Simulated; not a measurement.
**Nd3H: further runs on a relaxed guess**

This session takes a relaxed cell of Nd3H and sets out to compute bands, density of states and charges.

Method: DFT PBE, scalar-relativistic, plane waves, PAW; 4f electrons in the core of a trivalent norm-conserving potential.

**1. The system as given**

It takes space group Pm-3n (No. 223, cubic). Conventional cell: a = 6.150 Å, b = 6.150 Å, c = 6.150 Å, α = 90.00°, β = 90.00°, γ = 90.00°. Nd (site symmetry -4m2) is surrounded by 2 Nd at 3.07 Å and 4 H at 3.44 Å. Around H (site symmetry m-3) lie 12 Nd at 3.44 Å.

As a file:

```cif
data_structure
_symmetry_space_group_name_H-M 'Pm-3n'
_symmetry_Int_Tables_number 223
_cell_length_a 6.1496
_cell_length_b 6.1496
_cell_length_c 6.1496
_cell_angle_alpha 90.000
_cell_angle_beta 90.000
_cell_angle_gamma 90.000
_cell_volume 232.56
loop_
_atom_site_label
_atom_site_type_symbol
_atom_site_symmetry_multiplicity
_atom_site_Wyckoff_symbol
_atom_site_fract_x
_atom_site_fract_y
_atom_site_fract_z
_atom_site_occupancy
Nd1 Nd 6 c 0.25000 0.00000 0.50000 1
H1 H 2 a 0.00000 0.00000 0.00000 1
```

It is the end of an earlier relaxation with the same method, from a database cell with other species swapped in; it needn't be the stable form of this composition. At a tolerance of 0.05 Å it has space group Pm-3n (No. 223); it has 29.07 Å³/atom, an uncorrected energy of +0.60 eV/atom over the elements.

**2. Bands, states and charges**

The input, input.yaml:

```yaml
crystal:
  lattice:
    - [6.1495579448, 0.0, 0.0]
    - [0.0, 6.1495579448, 0.0]
    - [0.0, 0.0, 6.1495579448]
  atoms:
    - { symbol: Nd, position: [0.25, 0.0, 0.5] }
    - { symbol: Nd, position: [0.5, 0.75, 0.0] }
    - { symbol: Nd, position: [0.75, 0.0, 0.5] }
    - { symbol: Nd, position: [0.5, 0.25, 0.0] }
    - { symbol: Nd, position: [0.0, 0.5, 0.75] }
    - { symbol: Nd, position: [0.0, 0.5, 0.25] }
    - { symbol: H, position: [0.0, 0.0, 0.0] }
    - { symbol: H, position: [0.5, 0.5, 0.5] }
basis:
  ecutwfc: 660
kpoints:
  mp_grid: { grid: [6, 6, 6] }
  band_path:
    path:
      - [[0.0, 0.0, 0.0], [0.0, 0.5, 0.0], [0.5, 0.5, 0.0], [0.0, 0.0, 0.0], [0.5, 0.5, 0.5], [0.0, 0.5, 0.0]]
      - [[0.5, 0.5, 0.5], [0.5, 0.5, 0.0]]
    npoints: 14
hamiltonian:
  xc: pbe
  pseudopotentials:
    kind: paw
    paw: { Nd: "pseudopotentials/pbe/nc/lanthanide_3plus/Nd.nc.paw" }
scf:
  occupations: { method: gaussian, width: 0.1 }
  n_extra_bands: 20
output:
  forces: true
  stress: true
  eigenvalues: true
  populations: true
  dos: { projected: true, de: 0.02, nscf_kmesh: { grid: [8, 8, 8] } }
  bader: true
```

On the command line:

```sh
$ dft run input.yaml --threads 1 --pin off --max-ram 2560MiB --backend cpu --events-out ev --progress --plain --runs-dir out
```

The program printed:

```text
Error: output.bader: true with hamiltonian.pseudopotentials: <unaugmented record beside PAW files> — this reads the all-electron partial waves of every species, and a norm-conserving record has none; drop the request, or put every species on PAW files
```

Wall time 0.05 s (1 thread of Intel Xeon at 2.70GHz, shared host); peak memory 0.074 GiB.

The program refused the input.

**3. Bands, states and charges**

Edit input.yaml of step 2 so:

```diff
@@ -18,7 +18,2 @@
   mp_grid: { grid: [6, 6, 6] }
-  band_path:
-    path:
-      - [[0.0, 0.0, 0.0], [0.0, 0.5, 0.0], [0.5, 0.5, 0.0], [0.0, 0.0, 0.0], [0.5, 0.5, 0.5], [0.0, 0.5, 0.0]]
-      - [[0.5, 0.5, 0.5], [0.5, 0.5, 0.0]]
-    npoints: 14
 hamiltonian:
@@ -37,2 +32,6 @@
   dos: { projected: true, de: 0.02, nscf_kmesh: { grid: [8, 8, 8] } }
-  bader: true
+  bader: false
+  write_density: true
+  write_potential: true
+  elf: true
+  volumetric_format: npy
```

On the command line:

```sh
$ dft run input.yaml --threads 1 --pin off --max-ram 2560MiB --backend cpu --events-out ev --progress --plain --runs-dir out
```

The program printed:

```text
Warning: RAYON_NUM_THREADS=1 ignored (pool sized by the plan → 1); use --threads N
Nd: read from a norm-conserving record beside PAW files; such a site has no one-centre terms, and under a hybrid no exact exchange with its core (scaled_semilocal), whatever hamiltonian.pseudopotentials.frozen_core_exchange says
scf.n_extra_bands = 20 over 34 filled bands (N_el = 68.0): the run solves 54 bands
Engine: dft, x86_64-unknown-linux-gnu
Pseudopotentials: kind: paw
Pseudopotential: Nd, nc, valence charge 11, recommended cutoff 653.07327 eV (normal), <dir>
Pseudopotential: H, paw, valence charge 1, recommended cutoff 420 eV (normal), H.paw
Functional definition: PBE
  parameter kappa = 0.804
  parameter beta = 0.06672455060314922
  exchange = pbe_x(kappa = kappa, mu = beta*pi^2/3)
  correlation = pbe_c(beta = beta)
Crystal: 8 atoms, lattice volume = 232.558 Å³
Basis set: ecut = 660 eV, 8925 PW (Γ), exchange–correlation on 108×108×108 points (8 copies of the dense FFT grid, shifted against one another)
Bands: 54, of which v1, the nominal top of the filled ones, is band 34 counted from 1 (33 counted from 0)
Symmetry: 48 space group operations
Space group: Pm-3n (ITA 223), of the structure as read, at distance tolerance 6.1e-5 Å
k-points: 20 of 216
Non-local potential: Nd, projectors of the file, l = 0: 2, l = 1: 2, l = 2: 2, l = 3: 1
Non-local potential: H, projectors of the file, l = 0: 2, l = 1: 1
PAW form: soft (Blöchl's): semilocal exchange-correlation on the pseudo side does not see the compensation charge
PAW one-centre angular grid: H, 110 points (default); XC on 64 Gauss nodes
Initial density: superposition of atomic densities (chi_scale 0.1, normalization cell, long waves kept (reshape's long-wave potential 0.00 eV rms))
Initial wavefunctions: pseudopotential atomic-orbital guess
Functional: x = pbe(κ = 0.804, μ = 0.2195149727645171), c = pbe(β = 0.06672455060314922)
SCF iter   1: F=—  HF=-6268.017762 eV  |F-HF|=—  |Δ(HF+E_count)|=         —  Δρ=2.65e-2  dr2=3.51e0  ethr=3.10e-3  ⟨swp⟩=6.0  Hψ=4088  notcnv=0  defer=5
preconditioner: auto → Kerker (q_TF=auto, 2.223 Å⁻¹)  [metal: Δε(μ)=0.001 eV  Ē_g=3.598 eV  σ=0.100 eV  W_gap=0.01  n_scr=32 (ndim 8)  ℏωp=10.9 eV  f_vac=0.000  D(μ)=9.82/eV (n_scr^D=80)]
SCF iter   2: F=—  HF=-6267.352732 eV  |F-HF|=—  |Δ(HF+E_count)|=   6.65e-1  Δρ=1.65e-2  dr2=1.46e0  ethr=3.10e-3  ⟨swp⟩=1.0  Hψ=1260  notcnv=0  defer=15
SCF iter   3: F=—  HF=-6266.921578 eV  |F-HF|=—  |Δ(HF+E_count)|=   4.31e-1  Δρ=3.87e-3  dr2=3.98e-2  ethr=2.15e-3  ⟨swp⟩=2.0  Hψ=1238  notcnv=0  defer=68
SCF iter   4: F=—  HF=-6266.917666 eV  |F-HF|=—  |Δ(HF+E_count)|=   3.91e-3  Δρ=1.23e-3  dr2=4.97e-3  ethr=5.85e-5  ⟨swp⟩=2.1  Hψ=1797  notcnv=0  defer=212
SCF iter   5: F=—  HF=-6266.916661 eV  |F-HF|=—  |Δ(HF+E_count)|=   1.00e-3  Δρ=2.76e-4  dr2=1.78e-4  ethr=7.31e-6  ⟨swp⟩=2.2  Hψ=1173  notcnv=0  defer=212
SCF iter   6: F=—  HF=-6266.916745 eV  |F-HF|=—  |Δ(HF+E_count)|=   8.39e-5  Δρ=5.88e-5  dr2=7.97e-6  ethr=2.62e-7  ⟨swp⟩=2.4  Hψ=1391  notcnv=0  defer=212
SCF iter   7: F=—  HF=-6266.917014 eV  |F-HF|=—  |Δ(HF+E_count)|=   2.69e-4  Δρ=1.08e-5  dr2=2.29e-7  ethr=1.17e-8  ⟨swp⟩=2.1  Hψ=1555  notcnv=0  defer=212
SCF iter   8: F=-6266.917014 eV  HF=-6266.917014 eV  |F-HF|=1.55e-9  |Δ(HF+E_count)|=   3.84e-8  Δρ=2.51e-6  dr2=1.55e-8  ethr=1.47e-10  ⟨swp⟩=16.4  Hψ=8371  notcnv=0
SCF 1 converged in 8 iterations: F = -6266.917014 eV  dr2 = 1.55e-8
NSCF: frozen V_eff on 35 k-points
SCF converged after 8 iterations
Free energy (F): -6266.917014 eV
Harris-Foulkes:  -6266.917014 eV  (|F-HF|=1.55e-9)
Internal energy: -6266.861282 eV  (E = F + TS)
E sigma→0 (E₀):  -6266.889148 eV
Entropy (-TS):   -0.055732 eV (-6.967 meV/atom)
Fermi energy:    9.508551 eV
--- Per-component energies (eV) ---
  E_band       = -522.484651
  E_kinetic    = 1473.366401
  E_local      = -2983.858786  (includes V_loc(G=0)·N_el)
  E_nonlocal   = 315.916332
  E_hartree    = 886.006063
  E_xc         = -1542.186018
  E_vxc        = -1099.050328  (∫ρ·V_xc dr)
  E_paw        = -0.706993  (= ΣΔE_a)
  E_vpaw       = -0.872468  (= ΣTr[D̂ρ^β])
  E_aug_tail   = -0.000003  (compensation charges beyond the density's cutoff)
  E_ewald      = -4415.398279
  E_smearing   = -0.055732  (= −TS)
  E_closure    = -0.000000  (closes the sum)
  Σ components = -6266.917014   (vs F -6266.917014, Δ=0.00e0)
--- Forces (eV/Å), atoms counted from 1 ---
  atom   1  Nd    -0.00000000     0.00000000     0.00000000
  atom   2  Nd    -0.00000000    -0.00000000     0.00000000
  atom   3  Nd     0.00000000    -0.00000000     0.00000000
  atom   4  Nd     0.00000000    -0.00000000     0.00000000
  atom   5  Nd     0.00000000     0.00000000    -0.00000000
  atom   6  Nd    -0.00000000    -0.00000000    -0.00000000
  atom   7  H      0.00000000    -0.00000000    -0.00000000
  atom   8  H      0.00000000     0.00000000     0.00000000
  max |Σ_I F_I| component: 1.52e-17 eV/Å
--- Stress (GPa, compression-positive) ---
        0.040506       0.000000       0.000000
       -0.000000       0.040506       0.000000
        0.000000       0.000000       0.040506
  P = ⅓ Tr σ = 0.0405 GPa (0.405 kbar)
--- Band table (eV; the first three rows and the last of 20) ---
  k-point 0: bands = ["-28.6020", "-28.5140", "-28.5140", "-28.2627", "-28.2627", "-28.2627", "-10.7432", "-10.7432", "-10.5275", "-9.9677", "-9.9677", "-9.9677", "-9.4729", "-9.4729", "-9.4729", "-9.4218", "-9.4218", "-9.4218", "-9.3079", "-9.3079", "-9.3079", "-8.4736", "-8.4736", "-8.4736", "4.9413", "6.1236", "8.1323", "8.1323", "8.1323", "8.3889", "8.3889", "8.6455", "9.3503", "9.3503", "9.3503", "9.4235", "10.1111", "10.3057", "10.3057", "10.3057", "10.3675", "10.3675", "10.3675", "10.7807", "10.7807", "12.6528", "13.5613", "13.5613", "13.5613", "14.3668", "14.3668", "14.7005", "14.7005", "14.8164"]
  k-point 1: bands = ["-28.5927", "-28.5185", "-28.5013", "-28.2817", "-28.2627", "-28.2627", "-10.7382", "-10.6866", "-10.4750", "-9.9645", "-9.9645", "-9.9240", "-9.5112", "-9.5112", "-9.4621", "-9.4553", "-9.3744", "-9.3744", "-9.3205", "-9.3205", "-9.3192", "-8.6476", "-8.4740", "-8.4740", "5.0816", "6.0692", "8.2128", "8.2162", "8.2274", "8.2274", "8.4804", "8.8498", "9.2438", "9.4471", "9.4471", "9.5040", "9.8028", "9.8028", "9.9306", "10.2839", "10.4017", "10.8878", "10.8878", "10.9747", "11.0702", "12.6242", "13.3735", "13.4015", "13.4015", "13.9647", "14.0688", "14.4782", "14.5119", "14.5119"]
  k-point 2: bands = ["-28.5717", "-28.5311", "-28.4616", "-28.3327", "-28.2627", "-28.2627", "-10.7232", "-10.6725", "-10.1698", "-9.9588", "-9.9588", "-9.8136", "-9.5482", "-9.5407", "-9.5407", "-9.4324", "-9.3534", "-9.3534", "-9.3499", "-9.3184", "-9.3184", "-9.0967", "-8.4750", "-8.4750", "5.4363", "5.9707", "7.7399", "7.9328", "8.4600", "8.4600", "9.0011", "9.2115", "9.2970", "9.2970", "9.5692", "9.6860", "9.7182", "9.8366", "9.8366", "10.1888", "10.5609", "11.0289", "11.1079", "11.1079", "11.7862", "12.5303", "12.8229", "13.1827", "13.1827", "13.5553", "13.6652", "14.0561", "14.0561", "14.1955"]
  k-point 19: bands = ["-28.4059", "-28.4059", "-28.4059", "-28.4059", "-28.4059", "-28.4059", "-9.8652", "-9.8652", "-9.7805", "-9.7805", "-9.7805", "-9.7805", "-9.7805", "-9.7805", "-9.4357", "-9.4357", "-9.4357", "-9.4357", "-9.4357", "-9.4357", "-9.3803", "-9.3803", "-9.3803", "-9.3803", "6.3343", "6.3343", "8.7733", "8.7733", "8.7733", "8.7733", "8.7733", "8.7733", "9.6905", "9.6905", "9.6905", "9.6905", "9.6905", "9.6905", "11.0318", "11.0318", "11.0318", "11.0318", "11.7221", "11.7221", "11.7221", "11.7221", "11.7221", "11.7221", "12.8579", "12.8579", "13.5580", "13.5580", "13.5580", "13.5580"]
--- Löwdin populations: 8 sites ---
  site symbol       q [e]
     0     Nd     10.9305
     1     Nd     10.9305
     2     Nd     10.9305
     3     Nd     10.9305
     4     Nd     10.9305
     5     Nd     10.9305
     6      H      1.1529
     7      H      1.1529
  spilling = 0.001636 (of n_electrons = 68.000000)
```

Wall time 80 s (1 thread of Intel Xeon at 2.70GHz, shared host); peak memory 0.86 GiB.

Per atom:

| atom | Löwdin electrons |
| --- | --- |
| Nd1 | 10.93 |
| Nd2 | 10.93 |
| Nd3 | 10.93 |
| Nd4 | 10.93 |
| Nd5 | 10.93 |
| Nd6 | 10.93 |
| H7 | 1.15 |
| H8 | 1.15 |

Counts of states by energy window (eV from the Fermi level), total and by projection:

```csv
from,to,total,Nd 6s,Nd 5d,H 1s
-4,-3,3.60,0.70,0.95,1.85
-3,-2,0.00,0.00,0.00,0.00
-2,-1,5.95,1.75,3.82,0.14
-1,0,10.12,0.82,8.82,0.19
0,1,10.28,0.50,9.21,0.20
1,2,9.97,0.78,8.17,0.30
2,3,6.19,0.57,4.57,0.72
3,4,7.39,0.66,5.88,0.35
```

The solved bands begin to run out at 4.0 eV, so nothing above is shown.

Below -4 eV lie 48 or so more states.


Ten even steps from '0' (0.05 e/Å³) to '9' (2.07 e/Å³):
```
321000000000000000000012
000000000000000000000000
000000000000000000000000
000000000000000000000000
000000000000000000000000
000000110000000001100000
000124442100000124442100
001379997310001379997310
012796469621012696469721
013893138731013783139831
012796469621012696469721
001379997310001379997310
000124442100000124442100
000000110000000001100000
000000000000000000000000
000000000000000000000000
000000000000000000000000
000000000000000000000000
321000000000000000000012
631000000000000000000013
```
Columns run along the first of these edges and rows up along the second, over one cell in 24 and 20 even steps from the bottom left corner. Atoms in the plane (fractional): Nd at (0.25, 0.50), Nd at (0.75, 0.50), H at (0.00, 0.00).

ELF in the same plane.

Ten even steps from ' ' (0.02) to '@' (1.00):
```
@@@@@@%%++::..........................::++%%@@@@
@@@@%%**--::....::::::::::::::::::....::--**%%@@
##**++--::....::----==========----::....::--++**
::::....    ..::--==++******++==--::..    ....::
....          ....--++**##**++--....          ..
      ....::::::::::--++**++--::::::::::....    
......==**######++--::------::--++######**==....
....--##%%%%##%%%%**--::::::--**%%%%##%%%%##--..
..::++%%##==::==####++::..::++####==::==##%%++::
..::++%%**..    **%%++::..::++%%**    ..**%%++::
..::++%%##==::==####++::..::++####==::==##%%++::
....--##%%%%##%%%%**--::::::--**%%%%##%%%%##--..
......==**######++--::------::--++######**==....
      ....::::::::::--++**++--::::::::::....    
....          ....--++**##**++--....          ..
::::....    ..::--==++******++==--::..    ....::
##**++--::....::----==========----::....::--++**
@@@@%%**--::....::::::::::::::::::....::--**%%@@
@@@@@@%%++::..........................::++%%@@@@
@@@@@@@@++::..    ..............    ..::++@@@@@@
```
Columns run along the first of these edges and rows up along the second, over one cell in 24 and 20 even steps from the bottom left corner. Atoms in the plane (fractional): Nd at (0.25, 0.50), Nd at (0.75, 0.50), H at (0.00, 0.00).

Both are smooth fields of the valence electrons: close to the nuclei they are not physical.

Maxima of ELF outside the ion cores: 1.00 at H; 0.74 between the atoms, 2.1 Å from Nd.

(Part 1 of 2 ends here.)
